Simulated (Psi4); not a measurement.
# CdH2O2 (Cd(OH)2) at TPSS/def2-SVP (core potential)

Aim: the vertical singlet–triplet gap of CdH2O2 (Cd(OH)2) at TPSS/def2-SVP (core potential), from 2 runs. 

The calculation is run with Psi4 1.11.

2 further runs of the same task are left out: 2 set aside as unsound or not needed.

### 1 Starting point

CdH2O2 has 5 atoms, charge 0, and is taken as a singlet. SMILES: `[OH][Cd][OH]`. Geometry: a GFN1-xTB relaxation, a rough one for these elements and not checked as a minimum.

Bond lengths: Cd1–O2 1.912 Å, Cd1–O4 1.913 Å, O2–H3 0.960 Å, O4–H5 0.960 Å. Angles: O2–Cd1–O4 178.8°, Cd1–O2–H3 109.7°, Cd1–O4–H5 110.0°.

### 2 Energy and forces at TPSS/def2-SVP (core potential)

File input.dat:

```
memory 1600 mb

molecule molecule1 {
  0 1
  Cd     0.014030    -0.008910     0.004050
  O      0.012050     0.026000     1.916220
  H     -0.384340     0.844150     2.224620
  O     -0.022050    -0.026980    -1.908260
  H      0.380310    -0.834250    -2.236630
  symmetry c1
  no_reorient
  no_com
}

set globals {
  basis def2-SVP
  reference rks
  puream true
  e_convergence 1e-09
  d_convergence 1e-08
  scf_type pk
  dft_radial_points 99
  dft_spherical_points 590
}

e_tot, wfn = gradient("tpss", return_wfn=True)
oeprop(wfn, "MAYER_INDICES", "WIBERG_LOWDIN_INDICES", "DIPOLE")
```

Command:

```bash
$ psi4 -n 1 input.dat output.dat
```

output.dat:

```text
[...]
    !!!  WARNING: ECP capability is in beta. Please check occupations closely.  !!!
[...]
  Running in c1 symmetry.
[...]
  Nuclear repulsion =  117.082884707559430
[...]
  Multiplicity = 1
[...]
  Nalpha       = 19
  Nbeta        = 19
[...]
    Number of basis functions: 69
[...]
   @RKS iter   1:  -318.64538667465132   -5.68674e-01   1.67181e-02 DIIS/ADIIS
[...]
   @RKS iter  12:  -319.19208861867742   -2.38742e-12   4.49118e-09 DIIS
[...]
    Orbital Energies [Eh]
    ---------------------
    Doubly Occupied:
       1A    -18.867436     2A    -18.867152     3A     -4.031907
       4A     -2.568351     5A     -2.565905     6A     -2.565356
       7A     -0.874986     8A     -0.860931     9A     -0.511656
      10A     -0.476595    11A     -0.474588    12A     -0.468308
      13A     -0.468245    14A     -0.393502    15A     -0.352893
      16A     -0.268660    17A     -0.260891    18A     -0.244658
      19A     -0.216043
[...]
  @RKS Final Energy:  -319.19208861867742
   => Energetics <=
    Nuclear Repulsion Energy =            117.0828847075594297
    One-Electron Energy =                -739.1107365557699040
    Two-Electron Energy =                 336.1842083073564709
    DFT Exchange-Correlation Energy =     -33.3484450778233850
    Empirical Dispersion Energy =           0.0000000000000000
    VV10 Nonlocal Energy =                  0.0000000000000000
    Total Energy =                       -319.1920886186774169
[...]
  -Total Gradient:
     Atom            X                  Y                   Z
    ------   -----------------  -----------------  -----------------
       1        0.000307539935    -0.000202126170     0.000224700916
       2       -0.006017789132     0.011546894235    -0.020269086583
       3        0.006059524081    -0.012680715752    -0.006763040850
       4        0.005884337656    -0.011109348038     0.019655810112
       5       -0.006227560989     0.012456583324     0.007154734493
[...]
 Multipole Moments:
 ------------------------------------------------------------------------------------
     Multipole            Electronic (a.u.)      Nuclear  (a.u.)        Total (a.u.)
 ------------------------------------------------------------------------------------
 L = 1.  Multiply by 2.5417464519 to convert [e a0] to [Debye]
 Dipole X            :         -0.3478911            0.3714635            0.0235724
 Dipole Y            :          0.3273478           -0.3328564           -0.0055086
 Dipole Z            :         -0.2644767            0.2507100           -0.0137668
 Magnitude           :                                                    0.0278483
[...]
```

It took 36 s on 1 thread of Intel Xeon Platinum 8259CL at 2.50GHz (Skylake/Cascade Lake), shared host; peak memory 0.82 GiB.

### 3 The triplet, same level

File input.in:

```
memory 1600 mb

molecule {
  0 3
  Cd     0.014030    -0.008910     0.004050
  O      0.012050     0.026000     1.916220
  H     -0.384340     0.844150     2.224620
  O     -0.022050    -0.026980    -1.908260
  H      0.380310    -0.834250    -2.236630
  symmetry c1
}

set globals {
  reference uks
  puream true
  e_convergence 1e-09
  d_convergence 1e-08
  scf_type pk
  dft_radial_points 99
  dft_spherical_points 590
  maxiter 200
}

energy_value, wavefunction = gradient('tpss/def2-SVP', return_wfn=True)
oeprop(wavefunction, 'LOWDIN_CHARGES', 'DIPOLE', 'MAYER_INDICES')
```

Command:

```bash
$ psi4 -i input.in -o input.out -n 1
```

input.out:

```text
[...]
    !!!  WARNING: ECP capability is in beta. Please check occupations closely.  !!!
[...]
  Running in c1 symmetry.
[...]
  Nuclear repulsion =  117.082884707559430
[...]
  Multiplicity = 3
[...]
  Nalpha       = 20
  Nbeta        = 18
[...]
    Number of basis functions: 69
[...]
   @UKS iter   1:  -318.47273599941263   -3.85376e-01   1.61130e-02 ADIIS/DIIS
[...]
   @UKS iter  18:  -319.03885465843246   -3.41061e-13   2.94946e-09 DIIS
[...]
   @S^2 Observed:                2.006063525E+00
[...]
    Orbital Energies [Eh]
    ---------------------
    Alpha Occupied:
       1A    -18.935053     2A    -18.934916     3A     -4.029404
       4A     -2.565700     5A     -2.565587     6A     -2.561463
       7A     -0.942160     8A     -0.930814     9A     -0.534706
      10A     -0.483892    11A     -0.480552    12A     -0.464793
      13A     -0.464779    14A     -0.445573    15A     -0.384893
      16A     -0.333603    17A     -0.319358    18A     -0.310543
      19A     -0.305355    20A     -0.088637
    Alpha Virtual:
      21A     -0.037220    22A     -0.026728    23A      0.022322
      24A      0.074824    25A      0.131713    26A      0.149058
[...]
  @UKS Final Energy:  -319.03885465843246
   => Energetics <=
    Nuclear Repulsion Energy =            117.0828847075594297
    One-Electron Energy =                -738.0850055300879831
    Two-Electron Energy =                 335.2246863867684397
    DFT Exchange-Correlation Energy =     -33.2614202226723279
    Empirical Dispersion Energy =           0.0000000000000000
    VV10 Nonlocal Energy =                  0.0000000000000000
    Total Energy =                       -319.0388546584324558
[...]
  -Total Gradient:
     Atom            X                  Y                   Z
    ------   -----------------  -----------------  -----------------
       1       -0.002635129648     0.001670808550     0.000032257581
       2       -0.010246932640     0.020293129134    -0.068218138155
       3        0.011855991368    -0.024328956801    -0.014374812805
       4        0.012825465548    -0.021711865435     0.068277986295
       5       -0.011793909792     0.024087903343     0.014286258396
[...]
 Multipole Moments:
 ------------------------------------------------------------------------------------
     Multipole            Electronic (a.u.)      Nuclear  (a.u.)        Total (a.u.)
 ------------------------------------------------------------------------------------
 L = 1.  Multiply by 2.5417464519 to convert [e a0] to [Debye]
 Dipole X            :          0.2836309           -0.3247681           -0.0411371
 Dipole Y            :         -0.1321897            0.1626325            0.0304428
 Dipole Z            :          0.0188587           -0.0291919           -0.0103332
 Magnitude           :                                                    0.0522092
[...]
```

Run time: 76 s. Hardware: 1 thread of Intel Xeon Platinum 8259CL at 2.50GHz (Skylake/Cascade Lake), shared host; peak memory 0.81 GiB.

### 4 Results

At TPSS/def2-SVP (core potential):

```
                                        quantity          value
                           singlet: total energy  -319.19209 Eh
                          singlet: dipole moment         0.07 D
                            singlet: HOMO energy       -5.88 eV
                            singlet: LUMO energy       -1.60 eV
                          singlet: HOMO–LUMO gap        4.28 eV
               singlet: largest force on an atom     1.239 eV/Å
                           triplet: total energy  -319.03885 Eh
                          triplet: dipole moment         0.13 D
     triplet: HOMO energy (highest over α and β)       -2.41 eV
                                   triplet: ⟨S²⟩          2.006
               triplet: largest force on an atom     3.743 eV/Å
vertical energy of the triplet above the singlet       4.170 eV
```

At this shape the triplet lies 4.17 eV (96 kcal/mol) above the singlet. The largest force (singlet) is 1.24 eV/Å: the shape isn't a stationary point for this species at this level.
